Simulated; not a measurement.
# One shape, several levels: triplet GeF2

Wanted: a comparison of 6 runs (U-revPBE/STO-3G, UB2PLYP/STO-3G, UBHLYP/STO-3G, UBLYP/STO-3G, UPBE/STO-3G, UPBE0/STO-3G) of triplet GeF2. 

The calculation is run with an electronic-structure code.

48 further runs of the same task are left out: 12 that didn't finish, 36 set aside as unsound or not needed.

**1. The structure to begin with**

GeF2: 3 atoms, total charge 0, spin state triplet. As SMILES of the parent species, `[F][Ge][F]`. The shape is that of a PBE0-D4/def2-TZVP optimisation. That shape belongs to the parent species and isn't relaxed for this state.

Bond lengths: F1–Ge2 1.745 Å, Ge2–F3 1.745 Å. Angles: F1–Ge2–F3 97.2°.

**2. A single-point energy at U-revPBE/STO-3G (run 1)**

Input file molecule.yaml:

```yaml
crystal:
  periodic: [false, false, false]
  atoms:
    - {symbol: F, position_ang: [-0.675900, -1.101800, -0.497500]}
    - {symbol: Ge, position_ang: [0.637500, -0.295200, 0.320200]}
    - {symbol: F, position_ang: [0.027600, 1.332100, 0.164100]}
basis:
  gaussian:
    orbitals: STO-3G
accuracy: high
hamiltonian:
  xc: {name: revPBE}
magnetization:
  spin_polarized: true
  initial_magnetization: 2
```

Started as:

```console
dft run molecule.yaml --threads 1 --pin off --max-ram 2610MiB --events-out events.jsonl --progress --plain --runs-dir runs
```

Standard output:

```text
Warning: RAYON_NUM_THREADS=1 ignored (pool sized by the plan → 1); use --threads N
Functional definition: revPBE
  name "revPBE"
  parameter kappa = 1.245
  parameter beta = 0.06672455060314922
  exchange = pbe_x(kappa = kappa, mu = beta*pi^2/3)
  correlation = pbe_c(beta = beta)
426 factors; integrals over basis functions are off by at most 4.4e-9 eV
mean field evaluation 1: about -61116.9683 eV, gradient 1.2e2 eV
mean field evaluation 2: about -61126.4194 eV, gradient 7.4e1 eV
mean field evaluation 4: about -61203.6337 eV, gradient 2.3e1 eV
mean field evaluation 8: about -61211.7718 eV, gradient 5.5e0 eV
mean field evaluation 16: about -61212.0399 eV, gradient 2.6e-3 eV
mean field evaluation 32: about -61209.6505 eV, gradient 6.5e0 eV
mean field evaluation 64: about -61210.3183 eV, gradient 1.4e0 eV
mean field evaluation 96: about -61211.8196 eV, gradient 4.1e0 eV
mean field -61212.03989254 eV, -2249.5009750400 hartree, gradient 1.0e-8 eV, S^2 2.000919; 7 other end points of the search recorded, 0 dependent functions left out
reference -61212.03989428 eV, -2249.5009751041 hartree; 26, 24 occupied and 2, 4 virtual orbitals, 426 factors
Total energy: -61212.03989428 eV, -2249.5009751041 hartree
```

Wall time 5.4 s (1 thread of Arm Neoverse V1, shared host); peak memory 0.13 GiB.

**3. A single-point energy at UB2PLYP/STO-3G (run 2)**

Input file run.yaml:

```yaml
crystal:
  periodic: [false, false, false]
  atoms:
    - {symbol: F, position_ang: [-0.675900, -1.101800, -0.497500]}
    - {symbol: Ge, position_ang: [0.637500, -0.295200, 0.320200]}
    - {symbol: F, position_ang: [0.027600, 1.332100, 0.164100]}
basis:
  gaussian:
    orbitals: STO-3G
total_charge: 0
magnetization:
  spin_polarized: true
  initial_magnetization: 2
hamiltonian:
  xc: {name: B2PLYP}
correlation:
  frozen_orbitals: {F: 1, Ge: 9}
accuracy: high
```

Started as:

```console
dft run run.yaml --threads 1 --pin off --max-ram 2610MiB --events-out events.jsonl --progress --plain --runs-dir runs
```

Standard output (excerpt; [...] marks lines left out):

```text
Warning: RAYON_NUM_THREADS=1 ignored (pool sized by the plan → 1); use --threads N
Functional definition: B2PLYP
  name "B2PLYP"
[...]
426 factors; integrals over basis functions are off by at most 4.4e-9 eV
[...]
mean field -61202.56907805 eV, -2249.1529290270 hartree, gradient 2.8e-8 eV, S^2 2.012378; 0 other end points of the search recorded, 0 dependent functions left out
11 core orbitals not correlated: weight in the atoms' cores, before any rotation towards them, 1.000 or more for the frozen orbitals, at most 0.000 for the correlated occupied ones
reference -61202.56909173 eV, -2249.1529295296 hartree; 15, 13 occupied and 2, 4 virtual orbitals, 426 factors
second order -2.68931514 eV of doubles, -0.00000000 eV of singles
Total energy: -61203.29520682 eV, -2249.1796137670 hartree
```

Wall time 3 s (1 thread of Arm Neoverse V1, shared host); peak memory 0.14 GiB.

Runs 3 to 5 aren't shown in full; the table further down has their settings and results.

**4. The energy at UPBE0/STO-3G (run 6)**

molecule.yaml, as its differences from that of step 2:

```diff
@@ -9,5 +9,2 @@
     orbitals: STO-3G
-accuracy: high
-hamiltonian:
-  xc: {name: revPBE}
 magnetization:
@@ -15 +12,4 @@
   initial_magnetization: 2
+hamiltonian:
+  xc: pbe0
+accuracy: high
```

Started as:

```console
dft run molecule.yaml --threads 1 --pin off --max-ram 2610MiB --events-out events.jsonl --progress --plain --runs-dir runs
```

Standard output:

```text
Warning: RAYON_NUM_THREADS=1 ignored (pool sized by the plan → 1); use --threads N
Functional definition: PBE0
  name "PBE0"
  parameter a = 0.25
  parameter kappa = 0.804
  parameter beta = 0.06672455060314922
  exchange = (1 - a)*pbe_x(kappa = kappa, mu = beta*pi^2/3) + a*exact_x
  correlation = pbe_c(beta = beta)
426 factors; integrals over basis functions are off by at most 4.4e-9 eV
mean field evaluation 1: about -61197.0439 eV, gradient 3.1e1 eV
mean field evaluation 2: about -61183.1214 eV, gradient 5.5e1 eV
mean field evaluation 4: about -61207.7323 eV, gradient 5.7e0 eV
mean field evaluation 8: about -61208.0524 eV, gradient 2.2e-1 eV
mean field evaluation 16: about -61208.0617 eV, gradient 7.4e-4 eV
mean field evaluation 32: about -61207.5961 eV, gradient 2.9e0 eV
mean field -61208.06166972 eV, -2249.3547780480 hartree, gradient 6.1e-8 eV, S^2 2.004443; 4 other end points of the search recorded, 0 dependent functions left out
reference -61208.06167078 eV, -2249.3547780867 hartree; 26, 24 occupied and 2, 4 virtual orbitals, 426 factors
Total energy: -61208.06167078 eV, -2249.3547780867 hartree
```

It took 2.6 s on 1 thread of Arm Neoverse V1, shared host; peak memory 0.14 GiB.

**5. The series**

| run | level | frozen core orbitals | energy (Eh) | ⟨S²⟩ | wall time |
| --- | --- | --- | --- | --- | --- |
| 1 | U-revPBE/STO-3G | – | -2249.500975 | 2.001 | 5.4 s |
| 2 | UB2PLYP/STO-3G | 11 | -2249.179614 | 2.012 | 3 s |
| 3 | UBHLYP/STO-3G | – | -2249.740168 | 2.012 | 2.5 s |
| 4 | UBLYP/STO-3G | – | -2249.590137 | 2.001 | 7.8 s |
| 5 | UPBE/STO-3G | – | -2249.169807 | 2.001 | 5.4 s |
| 6 | UPBE0/STO-3G | – | -2249.354778 | 2.004 | 2.6 s |

**6. Outcome**

| quantity | value |
| --- | --- |
| run 6: total energy | -2249.35478 Eh |
| run 6: ⟨S²⟩ | 2.004 |

**Reading.** Totals of different functionals can't be ranked against each other. In runs 1, 2, 3, 4, 5, 6 the basis is minimal, so the values are rough. All runs together took 27 s, the longest 7.8 s.
